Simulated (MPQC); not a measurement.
# B3P86/STO-6G run of KBr (SMILES [K][Br])

Aim: the vertical ionisation energy of KBr at B3P86/STO-6G, from 2 runs. 

Program for the calculation: MPQC 2.3.1.

3 further runs of the same task are left out: 1 that didn't finish, 2 set aside as unsound or not needed.

### 1 The structure to begin with

KBr has 2 atoms, charge 0, and is taken as a singlet. As SMILES, `[K][Br]`. Geometry: relaxed at PBE0-D4/def2-TZVP.

Bond lengths: K1–Br2 2.848 Å.

### 2 A single-point energy at B3P86/STO-6G

The input, input.in:

```
molecule<Molecule>: (
    symmetry = c1
    unit = angstrom
    { atoms geometry } = {
        K  [ 1.227000      -0.459700       0.613400 ]
        Br [ -1.197500       0.399500      -0.609300 ]
    }
)
basis<GaussianBasisSet>: (
    name = "STO-6G"
    molecule = $:molecule
)
mpqc: (
    checkpoint = no
    savestate = no
    restart = no
    do_energy = yes
    do_gradient = no
    optimize = no
    mole<CLKS>: (
        molecule = $:molecule
        basis = $:basis
        total_charge = 0
        memory = 1000000000
        print_evals = yes
        maxiter = 100
        functional<StdDenFunctional>: ( name = "B3P86" )
        integrator<RadialAngularIntegrator>: ( grid = fine )
        guess_wavefunction<ExtendedHuckelWfn>: (
            molecule = $:molecule
            total_charge = 0
            multiplicity = 1
            basis<GaussianBasisSet>: (
                name = "STO-3G"
                molecule = $:molecule
            )
        )
    )
)
```

Run with:

```bash
$ mpqc -o input.out input.in
```

Standard output:

```text
MPQC: Massively Parallel Quantum Chemistry
[...]
  CLSCF::init: total charge = 0
[...]
  nbasis = 31
[...]
  WARNING: BeckeIntegrationWeight usually uses the atomic maximum
           probability radius, however this is not available for
[...]
  Integrated electron density error = 0.014972694651
  iter     1 energy = -3136.5322620685 delta = 5.00812e-01
[...]
  Integrated electron density error = 0.000140807664
  iter     9 energy = -3160.2642191198 delta = 2.65657e-04
  Integrated electron density error = 0.000140808059
  iter    10 energy = -3160.2642192289 delta = 3.76883e-05
  Integrated electron density error = 0.000140809155
  iter    11 energy = -3160.2642191683 delta = 7.30648e-06
  Integrated electron density error = 0.000140809275
  iter    12 energy = -3160.2642191679 delta = 1.27906e-06
[...]
  LUMO is    28   A =   0.022929
  total scf energy = -3160.2642191679
Value of the MolecularEnergy: -3160.2642191679
[...]
        symmetry = c1
[...]
```

It took 4.8 s on 1 thread of Arm Neoverse N1, shared host.

### 3 The doublet cation at the same level

The input, mol.in:

```
% BrK
molecule<Molecule>: (
  symmetry = c1
  unit = angstrom
  { atoms geometry } = {
    K  [ 1.227000 -0.459700 0.613400 ]
    Br [ -1.197500 0.399500 -0.609300 ]
  }
)
basis<GaussianBasisSet>: (
  name = "STO-6G"
  molecule = $:molecule
)
mpqc: (
  checkpoint = no
  savestate = no
  restart = no
  do_energy = yes
  do_gradient = no
  optimize = no
  mole<UKS>: (
    molecule = $:molecule
    basis = $:basis
    total_charge = 1
    multiplicity = 2
    memory = 1000000000
    print_evals = yes
    maxiter = 100
    functional<StdDenFunctional>: ( name = "B3P86" )
    integrator<RadialAngularIntegrator>: ( grid = fine )
    guess_wavefunction<ExtendedHuckelWfn>: (
      molecule = $:molecule
      total_charge = 1
      multiplicity = 2
      basis<GaussianBasisSet>: (
        name = "STO-3G"
        molecule = $:molecule
      )
    )
  )
)
```

Run with:

```bash
$ mpqc -o mol.out mol.in
```

Standard output:

```text
MPQC: Massively Parallel Quantum Chemistry
[...]
  USCF::init: total charge = 1
[...]
  WARNING: BeckeIntegrationWeight usually uses the atomic maximum
           probability radius, however this is not available for
[...]
  Integrated electron density error = 0.014789730027
  iter     1 energy = -3062.2042632334 delta = 4.75718e-01
[...]
  Integrated electron density error = 0.000134499027
  iter    32 energy = -3160.0477031199 delta = 3.06334e-06
  Integrated electron density error = 0.000134499879
  iter    33 energy = -3160.0477030988 delta = 2.99206e-06
  Integrated electron density error = 0.000134500546
  iter    34 energy = -3160.0477031294 delta = 2.55386e-06
  Integrated electron density error = 0.000134501373
  iter    35 energy = -3160.0477031336 delta = 3.88833e-06
[...]
  <S^2>      = 0.750301
  total scf energy = -3160.0477031336
Value of the MolecularEnergy: -3160.0477031336
[...]
        symmetry = c1
[...]
        nbasis = 31
[...]
      nalpha = 27
      nbeta = 26
[...]
```

Wall time 16 s (1 thread of Arm Neoverse N1, shared host).

### 4 Outcome

Level: B3P86/STO-6G.

| quantity | value |
| --- | --- |
| singlet KBr: total energy | -3160.26422 Eh |
| singlet KBr: HOMO energy | -2.47 eV |
| singlet KBr: LUMO energy | 0.62 eV |
| singlet KBr: HOMO–LUMO gap | 3.09 eV |
| doublet cation: total energy | -3160.04770 Eh |
| doublet cation: ⟨S²⟩ | 0.750 |
| vertical ionisation energy (to the doublet cation) | 5.892 eV |

In words: The vertical ionisation energy comes to 5.89 eV (136 kcal/mol). The negative HOMO energy of the first species, 2.47 eV, lies 3.42 eV below that difference. In a minimal basis such a difference can be off by several eV, whatever the method.
